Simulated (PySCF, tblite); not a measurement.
# C6H12BrFSi: geometry, infrared bands and NMR shifts

Wanted: the infrared bands and NMR shifts of C6H12BrFSi (`CCC[SiH2][C@@H]1C[C@]1(F)Br`), by calculation.

The runs use tblite 0.8.0 and PySCF 2.14.0, with density-fitted response routines of our own; the level of theory stands in each step. All values are computed, except where a source is named. Atoms count from 0, in the outputs and in this text.

## Step 1: The molecule as given

21 atoms, charge 0, multiplicity 1; geometry from: force field or distance geometry start.

Bonds of the start (Å): C0–C1 1.53, C1–C2 1.49, C2–Si3 1.87, Si3–C4 1.84, C4–C5 1.53, C5–C6 1.51, C6–F7 1.38, C6–Br8 1.92, C6–C4 1.49, C0–H9 1.12, C0–H10 1.09, C0–H11 1.10, C1–H12 1.14, C1–H13 1.10, C2–H14 1.10, C2–H15 1.10, Si3–H16 1.47, Si3–H17 1.47, C4–H18 1.12, C5–H19 1.09, C5–H20 1.13.

## Step 2: Optimising the geometry with GFN2-xTB

The job: settings as JSON, then the geometry in Å.

```
{"job": {"kind": "relax", "xc": "GFN2-xTB", "basis": "xTB"}, "charge": 0, "multiplicity": 1}
C      3.498700    -0.371500     0.056800
C      2.232600     0.124500     0.763200
C      1.121600     0.059600    -0.223500
Si    -0.504600     0.639200     0.482400
C     -1.864000    -0.060400    -0.542900
C     -3.218100     0.574600    -0.240200
C     -2.958900    -0.890800     0.033400
F     -3.640600    -1.706900    -0.851700
Br    -2.906900    -1.470100     1.865000
H      3.379800     0.000700    -0.990300
H      3.508800    -1.461600     0.032000
H      4.392400     0.078000     0.507000
H      2.030600    -0.553900     1.650500
H      2.424100     1.160600     1.077800
H      0.967800    -0.972300    -0.582100
H      1.413900     0.661400    -1.100300
H     -0.636800     0.372000     1.917000
H     -0.530500     2.103900     0.312400
H     -1.636600    -0.324300    -1.605100
H     -3.770100     0.886000    -1.122200
H     -3.312200     1.168000     0.715000
```

On the command line:

```
$ OMP_NUM_THREADS=1 python probes_run.py task.json out
```

The driver reads the jobs from task.json and runs them one after another.

Standard output:

```text
step      E/eV     max force
  0    -801.61343    1.668
  1    -801.80788    0.842
  2    -801.89563    0.627
  3    -801.95767    0.573
  4    -802.00532    0.608
  5    -802.04279    0.400
  6    -802.06420    0.366
  7    -802.08163    0.321
  8    -802.09524    0.278
  9    -802.10762    0.249
 10    -802.11879    0.219
 11    -802.12821    0.219
 12    -802.13708    0.223
 13    -802.14619    0.195
 14    -802.15419    0.200
 15    -802.16055    0.186
 16    -802.16556    0.171
 17    -802.16960    0.159
 18    -802.17320    0.117
 19    -802.17651    0.108
 20    -802.17961    0.119
 21    -802.18271    0.147
 22    -802.18577    0.148
 23    -802.18849    0.106
 24    -802.19064    0.101
 25    -802.19241    0.089
 26    -802.19413    0.113
 27    -802.19585    0.095
 28    -802.19739    0.080
 29    -802.19877    0.083
 30    -802.20021    0.096
 31    -802.20194    0.118
 32    -802.20385    0.115
 33    -802.20550    0.086
 34    -802.20667    0.079
 35    -802.20749    0.063
 36    -802.20809    0.059
 37    -802.20861    0.048
 38    -802.20911    0.068
 39    -802.20964    0.066
 40    -802.21019    0.078
 41    -802.21072    0.068
 42    -802.21128    0.060
 43    -802.21192    0.079
 44    -802.21261    0.066
 45    -802.21319    0.062
 46    -802.21362    0.046
 47    -802.21396    0.048
 48    -802.21423    0.044
 49    -802.21444    0.029
 50    -802.21457    0.027
 51    -802.21468    0.024
 52    -802.21480    0.030
 53    -802.21493    0.027
 54    -802.21505    0.026
 55    -802.21515    0.027
 56    -802.21526    0.032
 57    -802.21538    0.029
 58    -802.21549    0.022
 59    -802.21560    0.025
 60    -802.21571    0.027
 61    -802.21585    0.027
 62    -802.21598    0.025
 63    -802.21610    0.023
 64    -802.21622    0.030
 65    -802.21637    0.035
 66    -802.21653    0.031
 67    -802.21669    0.026
 68    -802.21682    0.027
 69    -802.21696    0.036
 70    -802.21713    0.041
 71    -802.21735    0.037
 72    -802.21757    0.030
 73    -802.21774    0.032
 74    -802.21789    0.032
 75    -802.21809    0.037
 76    -802.21836    0.041
 77    -802.21866    0.037
 78    -802.21891    0.044
 79    -802.21914    0.044
 80    -802.21942    0.038
 81    -802.21985    0.050
 82    -802.22043    0.061
 83    -802.22105    0.055
 84    -802.22153    0.042
 85    -802.22195    0.050
 86    -802.22226    0.069
 87    -802.22302    0.090
 88    -802.22373    0.064
 89    -802.22471    0.071
 90    -802.22492    0.058
 91    -802.22526    0.033
 92    -802.22558    0.029
 93    -802.22631    0.033
 94    -802.22664    0.032
 95    -802.22686    0.031
 96    -802.22703    0.031
 97    -802.22727    0.021
 98    -802.22736    0.019
 99    -802.22743    0.029
100    -802.22748    0.020
101    -802.22755    0.019
102    -802.22781    0.025
103    -802.22797    0.024
104    -802.22816    0.022
105    -802.22827    0.025
106    -802.22838    0.021
107    -802.22850    0.024
108    -802.22864    0.026
109    -802.22885    0.039
110    -802.22908    0.037
111    -802.22932    0.043
112    -802.22960    0.042
113    -802.22999    0.044
114    -802.23053    0.063
115    -802.23120    0.057
116    -802.23179    0.074
117    -802.23240    0.062
118    -802.23304    0.052
119    -802.23443    0.091
120    -802.23544    0.091
121    -802.23674    0.082
122    -802.23761    0.092
123    -802.23835    0.069
124    -802.23908    0.064
125    -802.23998    0.073
126    -802.24103    0.088
127    -802.24183    0.060
128    -802.24245    0.044
129    -802.24310    0.049
130    -802.24383    0.047
131    -802.24405    0.093
132    -802.24509    0.069
133    -802.24575    0.070
134    -802.24712    0.060
135    -802.24763    0.055
136    -802.24807    0.056
137    -802.24844    0.049
138    -802.24879    0.042
139    -802.24925    0.043
140    -802.24987    0.047
141    -802.25038    0.049
142    -802.25073    0.049
143    -802.25094    0.052
144    -802.25117    0.051
145    -802.25146    0.036
146    -802.25190    0.039
147    -802.25217    0.038
148    -802.25264    0.035
149    -802.25304    0.035
150    -802.25330    0.036
151    -802.25347    0.033
152    -802.25366    0.035
153    -802.25398    0.050
154    -802.25438    0.048
155    -802.25491    0.039
156    -802.25533    0.036
157    -802.25550    0.032
158    -802.25572    0.025
159    -802.25592    0.025
160    -802.25613    0.026
161    -802.25632    0.034
162    -802.25648    0.033
163    -802.25668    0.040
164    -802.25697    0.045
165    -802.25738    0.045
166    -802.25777    0.042
167    -802.25803    0.037
168    -802.25820    0.030
169    -802.25834    0.030
170    -802.25851    0.028
171    -802.25870    0.029
172    -802.25890    0.028
173    -802.25912    0.035
174    -802.25939    0.043
175    -802.25975    0.055
176    -802.26021    0.049
177    -802.26069    0.056
178    -802.26114    0.046
179    -802.26141    0.044
180    -802.26162    0.028
181    -802.26180    0.024
182    -802.26195    0.025
183    -802.26207    0.028
184    -802.26219    0.022
185    -802.26229    0.015
186    -802.26238    0.019
187    -802.26244    0.019
188    -802.26249    0.017
189    -802.26254    0.016
190    -802.26259    0.012
191    -802.26263    0.011
192    -802.26266    0.011
193    -802.26269    0.011
194    -802.26271    0.008
```

Along the way: (not every step is listed)

```csv
step,energy from step 0 (eV),largest force (eV/Å)
0,0.0000,1.6683
1,-0.1944,0.8416
2,-0.2822,0.6268
3,-0.3442,0.5734
4,-0.3919,0.6076
5,-0.4294,0.4000
6,-0.4508,0.3659
7,-0.4682,0.3208
8,-0.4818,0.2782
26,-0.5807,0.1133
44,-0.5992,0.0659
62,-0.6025,0.0255
80,-0.6060,0.0383
98,-0.6139,0.0195
116,-0.6184,0.0738
134,-0.6337,0.0599
152,-0.6402,0.0348
170,-0.6451,0.0277
188,-0.6491,0.0166
189,-0.6491,0.0162
190,-0.6492,0.0124
191,-0.6492,0.0110
192,-0.6492,0.0106
193,-0.6493,0.0106
194,-0.6493,0.0082
```

Distances of close pairs at the start and the end, largest changes first:

```
  bond  before (Å)  after (Å)  change (Å)
Si3–C4       1.841      1.895      +0.054
C5–H20       1.128      1.080      -0.049
C1–H12       1.135      1.091      -0.044
 C1–C2       1.487      1.527      +0.039
C4–H18       1.118      1.084      -0.034
C2–Si3       1.865      1.897      +0.032
 C0–H9       1.118      1.088      -0.029
 C5–C6       1.513      1.484      -0.029
```

The final coordinates are the input of the step that follows.

## Step 3: Vibrational analysis with GFN2-xTB

The job: settings as JSON, then the geometry in Å.

```
{"job": {"kind": "ir", "xc": "GFN2-xTB", "basis": "xTB"}, "charge": 0, "multiplicity": 1}
C      3.462943    -0.569719     0.147131
C      2.297838     0.311875     0.581315
C      0.987150    -0.132046    -0.063325
Si    -0.490907     0.928929     0.472422
C     -1.996737     0.420779    -0.560132
C     -3.381641     0.411497     0.052157
C     -2.704223    -0.858208    -0.310340
F     -3.179752    -1.567200    -1.363959
Br    -2.118556    -2.082601     1.059725
H      3.586850    -0.533940    -0.933372
H      3.284502    -1.603199     0.436551
H      4.390120    -0.238884     0.609273
H      2.199443     0.272105     1.667564
H      2.502780     1.349649     0.309937
H      0.812553    -1.179625     0.191195
H      1.099762    -0.092509    -1.149675
H     -0.803715     0.763899     1.894391
H     -0.285394     2.351465     0.174160
H     -1.964749     0.697627    -1.608028
H     -4.226654     0.710856    -0.551781
H     -3.480535     0.656193     1.099023
```

Standard output:

```text
mode    cm-1     km/mol
  1      32.5      0.48
  2      48.8      0.13
  3      55.9      0.47
  4      92.6      0.54
  5     121.8      0.55
  6     167.2      1.44
  7     216.9      1.28
  8     235.5      0.05
  9     288.6     12.09
 10     294.6     11.11
 11     322.7      7.16
 12     360.2      1.23
 13     423.2     19.32
 14     470.3     41.63
 15     479.7      7.34
 16     579.8     10.76
 17     686.3     57.24
 18     720.0    213.69
 19     730.5     59.88
 20     773.5     47.76
 21     792.8    195.55
 22     839.4      6.54
 23     843.2     64.07
 24     920.2     25.99
 25     954.8      3.35
 26     983.5     24.29
 27    1009.8     45.45
 28    1012.2     27.03
 29    1050.6     16.26
 30    1079.2     12.99
 31    1080.2     10.85
 32    1116.9     23.47
 33    1142.1     60.16
 34    1218.6      6.66
 35    1226.9      2.69
 36    1248.9     12.82
 37    1282.2      0.91
 38    1352.1     14.55
 39    1374.1     70.18
 40    1416.0      2.39
 41    1450.8     43.05
 42    1465.2      2.00
 43    1500.6      0.64
 44    1503.4      3.79
 45    1505.8      0.97
 46    2236.7    438.42
 47    2260.2    169.49
 48    2955.1     10.53
 49    2970.7     28.01
 50    2975.8     62.63
 51    2988.4     32.57
 52    3028.8     48.33
 53    3032.5     52.18
 54    3033.4     15.68
 55    3037.5     31.92
 56    3078.8      6.75
 57    3095.7     13.35
```

The strongest bands and the atoms that carry them (share of the mass-weighted mode):

```csv
cm⁻¹,km/mol,atoms
720,213.7,"H17 40 %, H16 22 %, Si3 13 %"
793,195.6,"H16 47 %, H17 38 %"
843,64.1,"F7 23 %, C6 21 %, H20 17 %, C4 13 %"
1142,60.2,"C6 32 %, H18 23 %, C4 13 %, C5 11 %"
1374,70.2,"C6 32 %, C4 25 %, H20 18 %, H19 18 %"
2237,438.4,H17 89 %
2260,169.5,H16 90 %
2976,62.6,"H14 65 %, H13 14 %"
```

## Step 4: Shielding tensors: PBE0/pcSseg-1

The job, as its differences from that of step 3:

```diff
@@ -1,2 +1,2 @@
-{"job": {"kind": "ir", "xc": "GFN2-xTB", "basis": "xTB"}, "charge": 0, "multiplicity": 1}
+{"job": {"kind": "nmr", "xc": "PBE0", "basis": "pcSseg-1"}, "charge": 0, "multiplicity": 1}
 C      3.462943    -0.569719     0.147131
```

Method: GIAO PBE0/pcSseg-1 NMR shielding, non-relativistic, gas phase.

Standard output:

```text
coarse grid: 79792 points
cycle   1  E = -3198.1026756662  dE = -1.953e-01  |g| = 9.251e-01  |ddm| = 4.129e+00
cycle   2  E = -3198.0455047329  dE =  5.717e-02  |g| = 9.319e-01  |ddm| = 1.064e+00
cycle   3  E = -3198.1900599748  dE = -1.446e-01  |g| = 2.191e-01  |ddm| = 7.511e-01
cycle   4  E = -3198.1978883233  dE = -7.828e-03  |g| = 6.461e-02  |ddm| = 1.775e-01
cycle   5  E = -3198.1986548458  dE = -7.665e-04  |g| = 1.225e-02  |ddm| = 6.448e-02
cycle   6  E = -3198.1986947100  dE = -3.986e-05  |g| = 2.257e-03  |ddm| = 1.611e-02
cycle   7  E = -3198.1986957964  dE = -1.086e-06  |g| = 1.000e-03  |ddm| = 3.297e-03
final grid: 168320 points
cycle   8  E = -3198.1987023673  dE =  1.031e-07  |g| = 1.299e-03  |ddm| = 2.890e-03
cycle   9  E = -3198.1987020602  dE =  3.071e-07  |g| = 1.754e-03  |ddm| = 2.733e-03
cycle  10  E = -3198.1987027387  dE = -6.785e-07  |g| = 1.082e-04  |ddm| = 1.636e-03
cycle  11  E = -3198.1987027414  dE = -2.761e-09  |g| = 1.234e-05  |ddm| = 1.025e-04
cycle  12  E = -3198.1987027415  dE = -3.047e-11  |g| = 5.474e-06  |ddm| = 1.429e-05
converged SCF energy = -3198.1987027415

GIAO shielding tensors (ppm)
atom      isotropic    diamagn.    paramagn.     s11        s22        s33       span
  0 C      165.586     244.190     -78.603    150.751    158.078    187.929     37.178
  1 C      164.367     247.032     -82.666    156.573    162.652    173.875     17.302
  2 C      168.706     255.679     -86.973    153.300    160.863    191.955     38.655
  3 Si     379.344     880.974    -501.631    336.754    370.187    431.090     94.336
  4 C      170.674     250.491     -79.816    131.517    178.777    201.729     70.212
  5 C      162.856     259.803     -96.947    127.951    164.414    196.203     68.252
  6 C       78.408     241.974    -163.566     40.233     62.234    132.757     92.523
  7 F      310.616     469.565    -158.949    181.218    292.889    457.740    276.522
  8 Br    2018.940    3124.181   -1105.240   1191.472   1938.045   2927.305   1735.833
  9 H       30.673      28.570       2.103     26.719     28.901     36.400      9.681
 10 H       30.636      28.638       1.998     26.380     29.489     36.040      9.660
 11 H       30.312      26.074       4.238     25.388     27.278     38.270     12.882
 12 H       30.395      31.115      -0.720     24.857     30.922     35.405     10.549
 13 H       30.394      30.938      -0.544     24.587     30.550     36.046     11.459
 14 H       30.196      34.669      -4.473     23.873     30.535     36.179     12.306
 15 H       30.862      35.027      -4.164     25.984     31.626     34.977      8.994
 16 H       27.925      30.443      -2.518     24.402     28.003     31.371      6.969
 17 H       27.423      30.211      -2.787     23.267     26.211     32.792      9.524
 18 H       30.656      31.456      -0.800     24.802     28.113     39.052     14.250
 19 H       29.969      29.964       0.005     24.935     26.320     38.652     13.717
 20 H       30.720      31.476      -0.756     25.392     29.194     37.574     12.182
```

Wall time 3.6 min (1 thread of Intel Xeon at 2.50GHz, shared host); peak memory 1.1 GiB.

Shifts follow as δ = σ(reference) − σ, with reference shieldings (ppm) from runs at the same level and on the same kind of geometry: 1H TMS 31.72, 13C TMS 186.9, 29Si TMS 349.2, 19F CFCl3 170.9, 79Br HBr 2622. The references are single molecules in the gas phase, so shifts against H2O, NH3, PH3, H3PO4 or CFCl3 are not on the usual liquid scales and can be off by tens of ppm. Atoms listed in one row are averaged.

```
       atoms                                   environment  σ (ppm)  δ (ppm)  δ scaled to CDCl3
          C6  three-membered-ring carbon bearing a halogen     78.4    108.5               89.1
          C5                    three-membered-ring carbon    162.9     24.1               21.6
          C1                                       sp3 CH2    164.4     22.6               20.1
          C0                                 methyl carbon    165.6     21.3               18.9
          C2                          sp3 CH2 bonded to Si    168.7     18.2               15.9
          C4                    three-membered-ring carbon    170.7     16.3               13.9
         H17           hydrogen on a silicon bonded to 2 C    27.42     4.29                  –
         H16           hydrogen on a silicon bonded to 2 C    27.93     3.79                  –
         H19      hydrogen on a three-membered-ring carbon    29.97     1.75               1.75
         H14           hydrogen on an sp3 CH2 bonded to Si    30.20     1.52               1.54
         H13                        hydrogen on an sp3 CH2    30.39     1.32               1.35
         H12                        hydrogen on an sp3 CH2    30.39     1.32               1.35
H9, H10, H11                   hydrogen on a methyl carbon    30.54     1.18               1.21
         H18      hydrogen on a three-membered-ring carbon    30.66     1.06               1.11
         H20      hydrogen on a three-membered-ring carbon    30.72     1.00               1.05
         H15           hydrogen on an sp3 CH2 bonded to Si    30.86     0.85               0.91
         Si3                    silicon bonded to 2 C, 2 H    379.3    -30.2                  –
          F7                     fluorine on an sp3 carbon    310.6   -139.7                  –
         Br8                           bromine bonded to C     2019      603                  –
```

The scaled column applies a straight-line fit of computed shieldings to shifts measured in CDCl3, with any fitted terms for Cl, Br or S neighbours, and one for carbons that bear F (root-mean-square error 0.16 ppm for H, 1.9 ppm for C).

Charges from the same density, by scheme (e):

```csv
atoms,Mulliken,IAO,Hirshfeld,ESP fit
C0,-0.26,-0.41,-0.12,-0.45
C1,-0.29,-0.24,-0.07,0.30
C2,-0.54,-0.53,-0.16,-0.16
Si3,0.74,0.76,0.33,0.24
C4,-0.49,-0.43,-0.14,-0.20
C5,-0.14,-0.29,-0.10,-0.26
C6,0.20,0.25,0.09,0.03
F7,-0.27,-0.28,-0.09,-0.12
Br8,-0.13,-0.03,-0.01,-0.04
```

Mayer bond orders: C0–C1 1.06, C1–C2 1.03, C2–Si3 0.92, Si3–C4 0.81, C4–C5 0.91, C5–C6 0.93, C6–F7 0.94, C6–Br8 0.99, C6–C4 0.93.

Ring of atoms C4, C5, C6: NICS(0) -37.8, NICS(1) -7.3, NICS(1)zz -16.2 ppm (means of both faces).

In rings of three or four atoms NICS is ruled by the nearby σ bonds, so it says little on aromaticity.

The fields below are evaluated on a grid from the run's orbitals.

Frontier orbitals at PBE0/pcSseg-1, with the share of their density that lies nearest to each atom:

| orbital | energy (eV) | lies on |
| --- | --- | --- |
| HOMO | -7.74 | Br8 49 %; C6 14 %; C4, C5 about 10 % each |
| LUMO | -0.23 | Br8 45 %; C6 31 % |

ELF in a plane through or near 8 of the atoms.

Ten even steps from ' ' (0.00) to '@' (1.00):
```
                                                        
                                                        
                                                        
                          ==++==..                      
                        ..%%@@%%==                      
                ++++..  ..%%@@%%++                      
              ::%%@@++  ..++==--::..  ......            
        ....  ..%%@@++  ::..====..--..--++--::..        
      **@@@@--::==--==++##==****--%%**##::**%%**::      
      @@@@@@%%**##--####**@@::..%%##++**%%==@@%%::      
      %%@@@@==::%%**##--::##++::==****####****--        
      --####--..++::--%%@@**..  ..##--::%%==..          
          ::%%@@%%....@@@@%%      ++::..==..            
          ..%%@@%%..  %%@@++      ::--++++--            
            ==**--    ..::      ..  ..==##**..          
                                ..    ::++--            
                                                        
                                                        
                                                        
                                                        
```
The map spans 14.0 Å across and 9.7 Å up, centred on the molecule. Atoms in the plane (x, y in Å): C0 (-3.5, -0.5), C1 (-2.3, 0.5), C2 (-1.0, -0.2), Si3 (0.5, 1.0), C5 (3.4, 0.3), C6 (2.7, -1.0), H11 (-4.4, 0.0), H14 (-0.9, -1.1).

On the surface of density 0.002 e/bohr³ the electrostatic potential runs from -0.83 V near F7 to 0.99 V near H18.

## Step 5: What came out

| quantity | value |
| --- | --- |
| strongest single infrared mode (GFN2-xTB) | 2237 cm⁻¹, 438 km/mol |
| zero-point energy (GFN2-xTB) | 101.7 kcal/mol |
| 13C shifts against TMS (PBE0/pcSseg-1) | 108.5, 24.1, 22.6, 21.3, 18.2, 16.3 ppm |
| 1H shifts against TMS (PBE0/pcSseg-1, means over atoms taken as alike) | 4.29, 3.79, 1.75, 1.52, 1.32, 1.32, 1.18, 1.06, 1.00, 0.85 ppm |
| 29Si shifts against TMS (PBE0/pcSseg-1) | -30.2 ppm |
| 19F shifts against CFCl3 (PBE0/pcSseg-1) | -139.7 ppm |
| 79Br shifts against HBr (PBE0/pcSseg-1) | 603 ppm |
| surface potential, least and greatest | -0.83 V and 0.99 V |

Over 194 steps the energy fell by 0.649 eV; of the close pairs, Si3–C4 changed most, 1.841 to 1.895 Å. No mode is imaginary among the 57: a minimum at this level. The strongest single mode, at 2237 cm⁻¹, moves mainly H17. GFN2-xTB is a fitted tight-binding method: band positions and strengths are rough. Its intensities can rank the bands wrongly. C6 stands next to heavy halogen, whose spin-orbit shielding this run leaves out, so the computed shift lies too far downfield, most of all for carbon beside Br or I. At PBE0/pcSseg-1: Shielding is most anisotropic at Br8 (span 1736 ppm, paramagnetic term -1105 ppm). Spin-orbit coupling is left out, which matters for shieldings and couplings at and beside the heavy atoms.
